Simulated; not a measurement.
**C₆F₅I: energies up the ladder**

An exercise on one series of results from a longer session: the logs are not shown, and one member is left open.

Method: the levels named in each step.

### Starting point

Bond lengths: F1–C2 1.330 Å, C2–C3 1.393 Å, C3–F4 1.331 Å, C3–C5 1.392 Å, C5–F6 1.330 Å, C5–C7 1.388 Å, C7–I8 2.089 Å, C7–C9 1.389 Å, C9–F10 1.330 Å, C2–C11 1.393 Å, C9–C11 1.392 Å, C11–F12 1.331 Å. Angles (14 of 18 angles, heavy atoms first): F1–C2–C3 120.1°, F1–C2–C11 120.1°, C3–C2–C11 119.8°, C2–C3–F4 120.1°, C2–C3–C5 119.8°, F4–C3–C5 120.1°, C3–C5–F6 119.5°, C3–C5–C7 120.8°, F6–C5–C7 119.7°, C5–C7–I8 120.5°, C5–C7–C9 119.1°, I8–C7–C9 120.4°, C7–C9–F10 119.8°, C7–C9–C11 120.8°.

Structure file:

```xyz
12

F    -4.0372   -0.3708    0.0818
C    -2.7134   -0.2494    0.0522
C    -2.1277    1.0148    0.0339
F    -2.8911    2.1051    0.0433
C    -0.7414    1.1340    0.0078
F    -0.1893    2.3438   -0.0076
C     0.0692    0.0069   -0.0042
I     2.1496    0.1972   -0.0372
C    -0.5225   -1.2499    0.0153
F     0.2405   -2.3391    0.0067
C    -1.9075   -1.3849    0.0396
F    -2.4597   -2.5960    0.0542
```

Set-up of the first run:

input.yaml reads:

```yaml
crystal:
  periodic: [false, false, false]
  atoms:
    - { symbol: F, position_ang: [-4.03717, -0.37075, 0.08178] }
    - { symbol: C, position_ang: [-2.71339, -0.24937, 0.0522] }
    - { symbol: C, position_ang: [-2.12771, 1.01478, 0.03388] }
    - { symbol: F, position_ang: [-2.89112, 2.10514, 0.04326] }
    - { symbol: C, position_ang: [-0.74136, 1.134, 0.00776] }
    - { symbol: F, position_ang: [-0.18926, 2.34376, -0.00761] }
    - { symbol: C, position_ang: [0.06921, 0.00691, -0.00424] }
    - { symbol: I, position_ang: [2.1496, 0.19722, -0.03715] }
    - { symbol: C, position_ang: [-0.52255, -1.24993, 0.01527] }
    - { symbol: F, position_ang: [0.24054, -2.33906, 0.00668] }
    - { symbol: C, position_ang: [-1.90749, -1.38493, 0.03963] }
    - { symbol: F, position_ang: [-2.4597, -2.59596, 0.05422] }
basis:
  gaussian: { orbitals: def2-SVP }
hamiltonian:
  xc: pbe
  dispersion: d4
relax:
  f_tol: 0.03
  max_steps: 200
```

On the command line:

```bash
$ dft run input.yaml --threads 8 --pin off --max-ram 22528MiB --backend cpu --events-out ev --progress --plain --runs-dir out
```

Steps of the session up to this table: A rough first relaxation, PBE-D4/def2-SVP; Relaxation, PBE0-D4/def2-TZVP; Relaxation, PBE0-D4/def2-SVP; Frequencies, PBE0-D4/def2-SVP; Single point, PBE-D4/def2-TZVPP; Single point, r2SCAN-D4/def2-TZVPP; Single point, B3LYP-D4/def2-TZVPP; Single point, wB97M-V/def2-TZVPP; Single point, B2PLYP/def2-TZVPP; Single point, PBE0-D4/def2-TZVPP; Single point, LDA/def2-TZVPP; Single point, PBE0-D4/def2-SVP; Single point, PBE-D4/def2-SVP; The cation of multiplicity 2 at the same geometry, PBE0-D4/def2-TZVPP; The cation of multiplicity 2 at the same geometry, PBE-D4/def2-TZVPP; The cation of multiplicity 2 at the same geometry, r2SCAN-D4/def2-TZVPP; The cation of multiplicity 2 at the same geometry, B3LYP-D4/def2-TZVPP; The cation of multiplicity 2 at the same geometry, wB97M-V/def2-TZVPP; The cation of multiplicity 2 at the same geometry, B2PLYP/def2-TZVPP.

One table of the session follows, with a row left open; its other results are not shown here.

It belongs to the step «Vertical ionisation energy». 

| level | vertical ionisation energy (eV) |
| --- | --- |
| PBE0-D4/def2-TZVPP | 9.229 |
| PBE-D4/def2-TZVPP | 8.847 |
| r2SCAN-D4/def2-TZVPP | ? |
| B3LYP-D4/def2-TZVPP | 9.209 |
| wB97M-V/def2-TZVPP | 9.413 |
| B2PLYP/def2-TZVPP | 9.245 |

Estimate the missing values for r2SCAN-D4/def2-TZVPP.

**Answer.** vertical ionisation energy (eV): 9.005. In the column «vertical ionisation energy (eV)» it lies between PBE-D4/def2-TZVPP (8.847) and B3LYP-D4/def2-TZVPP (9.209).

Run times: 19 timed runs behind this (inputs of 12 atoms) needed 0.78 to 56 s of wall time each (median 10 s), on 8 threads of Intel Xeon 6975P-C (Granite Rapids). For example: PBE-D4/def2-SVP single point, 0.78 s; LDA/def2-TZVPP single point, 1.6 s; r2SCAN-D4/def2-TZVPP single point, 3.6 s; wB97M-V/def2-TZVPP single point, 8.2 s; PBE0-D4/def2-SVP relaxation, 14 s; PBE0-D4/def2-SVP vibrational analysis, 41 s. Each time covers all that its run computed. The hosts were shared with other jobs. The program was a development build.
